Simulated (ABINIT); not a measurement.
# Ta2C (P-3m1) in ABINIT: further runs, part 2 of 2

ABINIT 10.8.3 (patched build). The steps go on from the part before.

## 4. Single point, PBEsol (cell relaxed)

File run.abi:

```
# Pseudopotentials
pp_dirpath "./"
pseudos "Ta.upf, C.upf"

# Structure
acell 3*1.0
rprim
     5.8486987463     0.0000000000     0.0000000000
    -2.9243493637     5.0651216923     0.0000000000
     0.0000000000     0.0000000000     9.3030499019
ntypat 2
znucl 73 6
natom 3
typat 1 1 2
xred
     0.6666666700     0.3333333300     0.7468672900
     0.3333333300     0.6666666700     0.2531327100
     0.0000000000     0.0000000000     0.0000000000
chkprim 0
chksymtnons 0
tolsym 1.0e-6

# Plane-wave basis
ecut 41.0

# k points
kptopt 1
ngkpt 8 8 4
nshiftk 1
shiftk 0.0 0.0 0.0

# Exchange and correlation
ixc -116133

# Bands and occupations
nband 19
occopt 3
tsmear 0.05 eV

# SCF cycle
nstep 100
tolvrs 1.0e-10

# Output
iomode 3
prtwf 0
prtden 0
prteig 0
prtebands 0
```

Potentials or basis: PseudoDojo NC SR PBEsol v0.4.1 standard.

On the command line:

```
$ mpirun --bind-to none -np 4 abinit run.abi > log 2>&1
```

run.abo:

```text
.Version 10.8.3 of ABINIT
 Symmetries : space group P-3 m 1 (#164); Bravais hP (primitive hexag.)
================================================================================
 Values of the parameters that define the memory need of the present run
     intxc =       0    ionmov =       0      iscf =       7    lmnmax =       8
     lnmax =       8     mgfft =      54  mpssoang =       4    mqgrid =    3001
     natom =       3  nloc_mem =       1    nspden =       1   nspinor =       1
    nsppol =       1      nsym =      12    n1xccc =    2501    ntypat =       2
    occopt =       3   xclevel =       2
       mpw =        3489          nfft =       69984          nkpt =          35
================================================================================
================================================================================

--------------------------------------------------------------------------------
------------- Echo of variables that govern the present computation ------------
--------------------------------------------------------------------------------
 -outvars: echo values of preprocessed input variables --------
            acell      1.0000000000E+00  1.0000000000E+00  1.0000000000E+00 Bohr
              amu      1.80947900E+02  1.20110000E+01
          chkprim           0
      chksymtnons           0
             ecut      4.10000000E+01 Hartree
              ixc     -116133
         kptrlatt        8    0    0      0    8    0      0    0    4
          kptrlen      3.72121996E+01
            natom           3
            nband          19
            ngfft          36      36      54
             nkpt          35
            nstep         100
             nsym          12
           ntypat           2
           occopt           3
           prtden           0
        prtebands           0
           prteig           0
            prtwf           0
            rprim      5.8486987463E+00  0.0000000000E+00  0.0000000000E+00
                      -2.9243493637E+00  5.0651216923E+00  0.0000000000E+00
                       0.0000000000E+00  0.0000000000E+00  9.3030499019E+00
          spgroup         164
           tolsym      1.00000000E-06
           tolvrs      1.00000000E-10
           tsmear      1.83746611E-03 Hartree
            typat      1  1  2
           xangst      1.5474990456E+00  8.9344898940E-01  3.6767992852E+00
                       3.3338167625E-09  1.7868979788E+00  1.2461627114E+00
                       0.0000000000E+00  0.0000000000E+00  0.0000000000E+00
            xcart      2.9243493763E+00  1.6883738974E+00  6.9481436690E+00
                       6.3000006351E-09  3.3767477949E+00  2.3549062329E+00
                       0.0000000000E+00  0.0000000000E+00  0.0000000000E+00
             xred      6.6666666667E-01  3.3333333333E-01  7.4686729000E-01
                       3.3333333333E-01  6.6666666667E-01  2.5313271000E-01
                       0.0000000000E+00  0.0000000000E+00  0.0000000000E+00
            znucl       73.00000    6.00000

================================================================================

 chkinp: Checking input parameters for consistency.

================================================================================
== DATASET  1 ==================================================================

--- !DatasetInfo
iteration_state: {dtset: 1, }
dimensions: {natom: 3, nkpt: 35, mband: 19, nsppol: 1, nspinor: 1, nspden: 1, mpw: 3489, }
cutoff_energies: {ecut:  41.0, pawecutdg:  -1.0, }
electrons: {nelect:   3.00000000E+01, charge:   0.00000000E+00, occopt:   3.00000000E+00, tsmear:   1.83746611E-03, }
meta: {optdriver: 0, ionmov: 0, optcell: 0, iscf: 7, paral_kgb: 0, }
...

 Real(R)+Recip(G) space primitive vectors, cartesian coordinates (Bohr,Bohr^-1):
 R(1)=  5.8486987  0.0000000  0.0000000  G(1)=  0.1709782  0.0987143  0.0000000
[... 68 lines left out ...]
- [  3.3333E-01,   6.6667E-01,   2.5313E-01, Ta]
- [  0.0000E+00,   0.0000E+00,   0.0000E+00,  C]
cartesian_forces: # hartree/bohr
- [ -4.91075884E-27,  -2.83522793E-27,   8.61289297E-07, ]
- [  6.87506237E-27,   3.96931910E-27,  -8.61289297E-07, ]
- [ -1.96430353E-27,  -1.13409117E-27,  -7.05860789E-23, ]
force_length_stats: {min:   7.05860790E-23, max:   8.61289297E-07, mean:   5.74192865E-07, }
...

 Integrated electronic density in atomic spheres:
 ------------------------------------------------
 Atom  Sphere_radius  Integrated_density
    1        2.00000          9.24393346
    2        2.00000          9.24393346
    3        2.00000          4.16508272
================================================================================

 ----iterations are completed or convergence reached----

 Mean square residual over all n,k,spin=   25.395E-07; max=  27.064E-05
 reduced coordinates (array xred) for    3 atoms
       0.666666666667      0.333333333333      0.746867290000
       0.333333333333      0.666666666667      0.253132710000
       0.000000000000      0.000000000000      0.000000000000
 rms dE/dt=  3.7772E-06; max dE/dt=  8.0126E-06; dE/dt below (all hartree)
    1       0.000000000000      0.000000000000     -0.000008012617
    2      -0.000000000000      0.000000000000      0.000008012617
    3       0.000000000000      0.000000000000      0.000000000000

 cartesian coordinates (angstrom) at end:
    1      1.54749904560652     0.89344898939907     3.67679928520281
    2      0.00000000333382     1.78689797879815     1.24616271143626
    3      0.00000000000000     0.00000000000000     0.00000000000000

 cartesian forces (hartree/bohr) at end:
    1     -0.00000000000000    -0.00000000000000     0.00000086128930
    2      0.00000000000000     0.00000000000000    -0.00000086128930
    3     -0.00000000000000    -0.00000000000000    -0.00000000000000
 frms,max,avg= 4.0601567E-07 8.6128930E-07   0.000E+00  0.000E+00  0.000E+00 h/b

 cartesian forces (eV/Angstrom) at end:
    1     -0.00000000000000    -0.00000000000000     0.00004428927638
    2      0.00000000000000     0.00000000000000    -0.00004428927638
    3     -0.00000000000000    -0.00000000000000    -0.00000000000000
 frms,max,avg= 2.0878165E-05 4.4289276E-05   0.000E+00  0.000E+00  0.000E+00 e/A
 length scales=  1.000000000000  1.000000000000  1.000000000000 bohr
              =  0.529177210544  0.529177210544  0.529177210544 angstroms
 Fermi (or HOMO) energy (hartree) =   0.50550   Average Vxc (hartree)=  -0.49325
 Eigenvalues (hartree) for nkpt=  35  k points:
 kpt#   1, nband= 19, wtk=  0.00391, kpt=  0.0000  0.0000  0.0000 (reduced coord)
  -1.98714   -1.98451   -0.77412   -0.74788   -0.74788   -0.74360   -0.74360   -0.74052
   0.02605    0.25103    0.37155    0.37155    0.39329    0.50356    0.52290    0.52290
   0.54584    0.54584    0.59120
      occupation numbers for kpt#   1
   2.00000    2.00000    2.00000    2.00000    2.00000    2.00000    2.00000    2.00000
   2.00000    2.00000    2.00000    2.00000    2.00000    1.48271    0.00015    0.00015
   0.00000    0.00000    0.00000
 prteigrs : prtvol=0 or 1, do not print more k-points.

--- !EnergyTerms
iteration_state     : {dtset: 1, }
comment             : Components of total free energy in Hartree
kinetic             :  3.83120689266165E+01
hartree             :  1.55722675230244E+01
xc                  : -3.15676952943873E+01
Ewald energy        : -1.04785601117363E+02
psp_core            :  5.19940761518268E+00
local_psp           : -6.78680853685735E+01
non_local_psp       :  8.89628274513774E+00
internal            : -1.36241354970362E+02
'-kT*entropy'       : -2.94992346037448E-04
total_energy        : -1.36241649962708E+02
total_energy_eV     : -3.70732415992500E+03
band_energy         : -1.22817420945238E+01
...

 Cartesian components of stress tensor (hartree/bohr^3)
  sigma(1 1)=  1.31345728E-06  sigma(3 2)=  0.00000000E+00
  sigma(2 2)=  1.31346531E-06  sigma(3 1)=  0.00000000E+00
  sigma(3 3)=  1.21169080E-06  sigma(2 1)= -3.52007217E-11

-Cartesian components of stress tensor (GPa)         [Pressure= -3.7645E-02 GPa]
- sigma(1 1)=  3.86432473E-02  sigma(3 2)=  0.00000000E+00
- sigma(2 2)=  3.86434836E-02  sigma(3 1)=  0.00000000E+00
- sigma(3 3)=  3.56491740E-02  sigma(2 1)= -1.03564099E-06

== END DATASET(S) ==============================================================
================================================================================

 -outvars: echo values of variables after computation  --------
            acell      1.0000000000E+00  1.0000000000E+00  1.0000000000E+00 Bohr
           etotal     -1.3624164996E+02
            fcart     -4.9107588359E-27 -2.8352279273E-27  8.6128929704E-07
                       6.8750623703E-27  3.9693190982E-27 -8.6128929704E-07
                      -1.9643035344E-27 -1.1340911709E-27 -7.0586078938E-23
            rprim      5.8486987463E+00  0.0000000000E+00  0.0000000000E+00
                      -2.9243493637E+00  5.0651216923E+00  0.0000000000E+00
                       0.0000000000E+00  0.0000000000E+00  9.3030499019E+00
           strten      1.3134572793E-06  1.3134653102E-06  1.2116907973E-06
                       0.0000000000E+00  0.0000000000E+00 -3.5200721670E-11
           xangst      1.5474990456E+00  8.9344898940E-01  3.6767992852E+00
                       3.3338167625E-09  1.7868979788E+00  1.2461627114E+00
                       0.0000000000E+00  0.0000000000E+00  0.0000000000E+00
             xred      6.6666666667E-01  3.3333333333E-01  7.4686729000E-01
                       3.3333333333E-01  6.6666666667E-01  2.5313271000E-01
                       0.0000000000E+00  0.0000000000E+00  0.0000000000E+00
 Calculation completed.
```

What came out:

```
Free energy                                           : -3707.3242 eV
Pressure                                              : 0.0 GPa
Band gap on the k mesh                                : none (metal or under the smearing width)
Valence electrons inside the program's atomic spheres : Ta 9.24; C 4.17
```

Levels at points of the mesh, in eV from the Fermi level:
| k point | band 12 | band 13 | band 14 | band 15 | band 16 | band 17 | band 18 | band 19 |
| --- | --- | --- | --- | --- | --- | --- | --- | --- |
| (0.00, 0.00, 0.00) | -3.64 | -3.05 | -0.05 | 0.47 | 0.47 | 1.10 | 1.10 | 2.33 |
| (0.50, 0.00, 0.00) | -4.06 | -3.80 | -1.85 | -0.29 | 3.29 | 3.44 | 4.69 | 5.10 |
| (0.00, 0.00, 0.50) | -3.89 | -1.89 | -1.59 | -0.32 | -0.32 | 2.96 | 2.97 | 3.47 |
| (0.50, 0.00, 0.50) | -3.62 | -2.58 | -1.20 | -1.03 | 1.47 | 1.50 | 4.32 | 4.93 |

The run has no spin-orbit coupling, so splittings on Ta are missing.

## 5. The runs side by side

```csv
task,level,potentials or basis,cell,cutoff (eV),cell freedom (optcell),optimiser (ionmov),cutoff smearing ecutsm (Ha),force stop (Ha/bohr),gap on the mesh (eV),pressure (GPa)
single point,LDA,PseudoDojo NC SR LDA v0.4.1 standard,as given,844,-,-,-,-,none,-
relaxation of cell and atoms,PBEsol,PseudoDojo NC SR PBEsol v0.4.1 standard,relaxed,1116,2,2,0.5,2e-05,none,0.0
single point,PBEsol,PseudoDojo NC SR PBEsol v0.4.1 standard,cell relaxed,1116,-,-,-,-,none,0.0
```

Alike in all rows: no spin polarisation; k mesh 8 × 8 × 4; smearing fermi-dirac 0.05 eV.

Total energies depend on the potentials used, so only differences within one code and one set of settings carry meaning.
